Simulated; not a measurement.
# SnO3: a trial structure relaxed, part 2 of 2

Aim: relax a trial structure of SnO3 and see where it ends.

DFT PBE, scalar-relativistic, plane waves, PAW. The steps go on from the part before.

**4. Relaxation on the finer mesh**

The end of the coarse run is made exact in the group found at a tolerance of 0.06 Å and reduced to its primitive cell, now 4 atoms.

File input.yaml:

```yaml
crystal:
  lattice:
    - [3.4262178615, 0.0, 0.0]
    - [0.0, 3.4262178615, 0.0]
    - [0.0, 0.0, 3.4262178615]
  atoms:
    - { symbol: Sn, position: [0.5, 0.5, 0.5] }
    - { symbol: O, position: [0.5, 0.0, 0.0] }
    - { symbol: O, position: [0.0, 0.5, 0.0] }
    - { symbol: O, position: [0.0, 0.0, 0.5] }
basis:
  ecutwfc: 420
kpoints:
  mp_grid: { grid: [14, 14, 14] }
hamiltonian:
  xc: pbe
scf:
  occupations: { method: gaussian, width: 0.1 }
output:
  forces: true
  stress: true
  eigenvalues: true
relax:
  adjacent_minimum: "off"
  f_tol: 0.01
  max_steps: 80
  cell: { stress_tol: 0.05 }
```

On the command line:

```console
> dft run input.yaml --threads 1 --pin off --max-ram 2560MiB --backend cpu --events-out ev --progress --plain --runs-dir out
```

The log of the run, cut to the lines that bear on the results:

```text
Warning: RAYON_NUM_THREADS=1 ignored (pool sized by the plan → 1); use --threads N
[...]
Pseudopotentials: kind: paw
Pseudopotential: Sn, paw, valence charge 14, recommended cutoff 420 eV (normal), Sn.paw
Pseudopotential: O, paw, valence charge 6, recommended cutoff 420 eV (normal), O.paw
Functional definition: PBE
[...]
Crystal: 4 atoms, lattice volume = 40.220 Å³
Basis set: ecut = 420 eV, 751 PW (Γ), exchange–correlation on 48×48×48 points (8 copies of the dense FFT grid, shifted against one another)
Bands: 20, of which v1, the nominal top of the filled ones, is band 16 counted from 1 (15 counted from 0)
Symmetry: 48 space group operations
Space group: Pm-3m (ITA 221), of the structure as read, at distance tolerance 3.4e-5 Å
k-points: 120 of 2744
[...]
SCF iter   1: F=—  HF=-7717.819156 eV  |F-HF|=—  |Δ(HF+E_count)|=         —  Δρ=3.11e-2  dr2=1.12e-1  ethr=1.77e-3  ⟨swp⟩=5.6  Hψ=11042  notcnv=0
[...]
        0.036744       0.000000       0.000000
        0.000000       0.036744       0.000000
        0.000000      -0.000000       0.036744
  P = ⅓ Tr σ = 0.0367 GPa (0.367 kbar)
--- Band table (eV; the first three rows and the last of 120) ---
  k-point 0: bands = ["-10.6115", "-10.6115", "-10.3673", "-10.3673", "-10.3673", "-9.1187", "-4.9880", "-4.9880", "5.4943", "5.4943", "5.4943", "7.8850", "9.1656", "9.1656", "9.1656", "10.9782", "10.9782", "10.9782", "21.7560", "21.7560"]
[...]
--- Relaxed structure (1 steps of the walk, 1 accepted, 1 SCFs on fresh bases) ---
  F+E_penalty+E_count = -7717.78230384 eV   max|allowed force component| = 4.565e-28 eV/Å   (the final SCF, on the basis selected at the relaxed cell)
  cell:  # Å, volume = 40.2203 Å³
    - [3.4262178615, 0.0, 0.0]
    - [0.0, 3.4262178615, 0.0]
    - [0.0, 0.0, 3.4262178615]
  atoms:
    - { symbol: Sn, position: [0.4999999999999999, 0.4999999999999999, 0.4999999999999999] }
    - { symbol: O, position: [0.4999999999999999, 0.0, 0.0] }
    - { symbol: O, position: [0.0, 0.4999999999999999, 0.0] }
    - { symbol: O, position: [0.0, 0.0, 0.4999999999999999] }
```

Run time: 8.9 s. Hardware: 1 thread of Intel Xeon Platinum 8375C at 2.90GHz (Ice Lake), shared host; peak memory 0.44 GiB.

Step by step:

| step | energy from step 1 (eV/cell) | largest force component (eV/Å) | pressure (GPa) | volume (Å³) |
| --- | --- | --- | --- | --- |
| 1 | 0.0000 | 0.0000 | 0.04 | 40.22 |
| 2 | 0.0000 | 0.0000 | 0.04 | 40.22 |

Step 1 is the start. Step 2 repeats the geometry before it on a plane-wave basis chosen anew for that cell, so its energy need not be comparable with the rows above.

|  | before | after | change |
| --- | --- | --- | --- |
| a (Å) | 3.426 | 3.426 | 0.0 % |
| b (Å) | 3.426 | 3.426 | 0.0 % |
| c (Å) | 3.426 | 3.426 | 0.0 % |
| volume (Å³/atom) | 10.06 | 10.06 | 0.0 % |
| shortest distance (Å) | 2.423 | 2.423 | 0.0 % |
| space group (0.01 Å) | Pm-3m | Pm-3m | same |

The run keeps the 48 symmetry operations of the start, so it could not have lowered the symmetry.

**5. Changing settings: occupations.method tetrahedron, chi_scale 0.1, width left out**

Changes to input.yaml since step 4:

```diff
@@ -17,7 +17,8 @@
 scf:
-  occupations: { method: gaussian, width: 0.1 }
+  occupations: { method: tetrahedron }
+  initial_density: { chi_scale: 0.1 }
 output:
   forces: true
+  eigenvalues: true
   stress: true
-  eigenvalues: true
 relax:
```

On the command line:

```console
> dft run input.yaml --threads 1 --pin off --max-ram 2560MiB --backend cpu --events-out ev --progress --plain --runs-dir out
```

The log of the run, cut to the lines that bear on the results:

```text
Warning: relax: with tetrahedron occupations the Hellmann–Feynman forces and the energy need not agree along the walk (scf.occupations.method in the input reference, under Limitations); prefer a smearing scheme for the relaxation and re-run the relaxed geometry with tetrahedron [...]
Warning: output.forces, output.stress, relax.cell or npt_langevin: where a Kohn–Sham band that disperses or a degenerate level is filled in part under the method tetrahedron, the forces or the stress that this run publishes need not agree with its energy (scf.occupations.method in the [...]
Warning: RAYON_NUM_THREADS=1 ignored (pool sized by the plan → 1); use --threads N
[...]
[... 4 set-up lines as earlier in the session ...]
[...]
Crystal: 4 atoms, lattice volume = 40.220 Å³
Basis set: ecut = 420 eV, 751 PW (Γ), exchange–correlation on 48×48×48 points (8 copies of the dense FFT grid, shifted against one another)
[...]
  atom   1  Sn     0.00000000    -0.00000000    -0.00000000
  atom   2  O      0.00000000    -0.00000000    -0.00000000
  atom   3  O      0.00000000    -0.00000000     0.00000000
  atom   4  O      0.00000000     0.00000000    -0.00000000
[...]
--- Stress (GPa, compression-positive) ---
       -0.001490       0.000000       0.000000
        0.000000      -0.001490      -0.000000
        0.000000       0.000000      -0.001490
  P = ⅓ Tr σ = -0.0015 GPa (-0.015 kbar)
--- Band table (eV; the first three rows and the last of 120) ---
  k-point 0: bands = ["-10.6050", "-10.6050", "-10.3606", "-10.3606", "-10.3606", "-9.1208", "-4.9906", "-4.9906", "5.4927", "5.4927", "5.4927", "7.8884", "9.1657", "9.1657", "9.1657", "10.9720", "10.9720", "10.9720", "21.7595", "21.7595"]
[...]
--- Relaxed structure (1 steps of the walk, 1 accepted, 1 SCFs on fresh bases) ---
  F+E_penalty+E_count = -7717.76646372 eV   max|allowed force component| = 2.664e-28 eV/Å   (the final SCF, on the basis selected at the relaxed cell)
  cell:  # Å, volume = 40.2203 Å³
    - [3.4262178615, 0.0, 0.0]
    - [0.0, 3.4262178615, 0.0]
    - [0.0, 0.0, 3.4262178615]
  atoms:
    - { symbol: Sn, position: [0.4999999999999999, 0.4999999999999999, 0.4999999999999999] }
    - { symbol: O, position: [0.4999999999999999, 0.0, 0.0] }
    - { symbol: O, position: [0.0, 0.4999999999999999, 0.0] }
    - { symbol: O, position: [0.0, 0.0, 0.4999999999999999] }
```

Wall time 7.8 s (1 thread of Intel Xeon Platinum 8375C at 2.90GHz (Ice Lake), shared host); peak memory 0.42 GiB.

```
    run     ending       energy change  pressure (GPa)  gap (eV)  force (eV/Å)  cycles   time
 step 4  converged                   0             0.0      0.00          0.00       -  8.9 s
variant  converged  0.0 meV/atom (σ→0)             0.0      0.00          0.00      15  7.8 s
```

Changing the smearing and start leaves the energy as it was (0.0 meV/atom).

**6. What came out**

What follows sums up all 2 parts. Changes of volume or cell count from the first structure of part 1.

```
                                                                       quantity                                                                      value
                                         symmetry at the end (tolerance 0.05 Å)                                                space group Pm-3m (No. 221)
                                                              conventional cell  a = 3.426 Å, b = 3.426 Å, c = 3.426 Å, α = 90.00°, β = 90.00°, γ = 90.00°
                                                                         volume                                                              10.06 Å³/atom
energy over the elements (uncorrected; H, N, O, F and Cl as molecules), grey Sn                                                              +0.34 eV/atom
                                                                gap on the mesh                                                               none (metal)
```

What this shows: The symmetry goes from space group Fm-3m (No. 225) to space group Pm-3m (No. 221), and the volume per atom shrinks by 38.6 % from the first guess. The formation energy is positive, so the separate elements lie lower. No finished test with a distortion of lower symmetry is shown, so the end may be a saddle point.
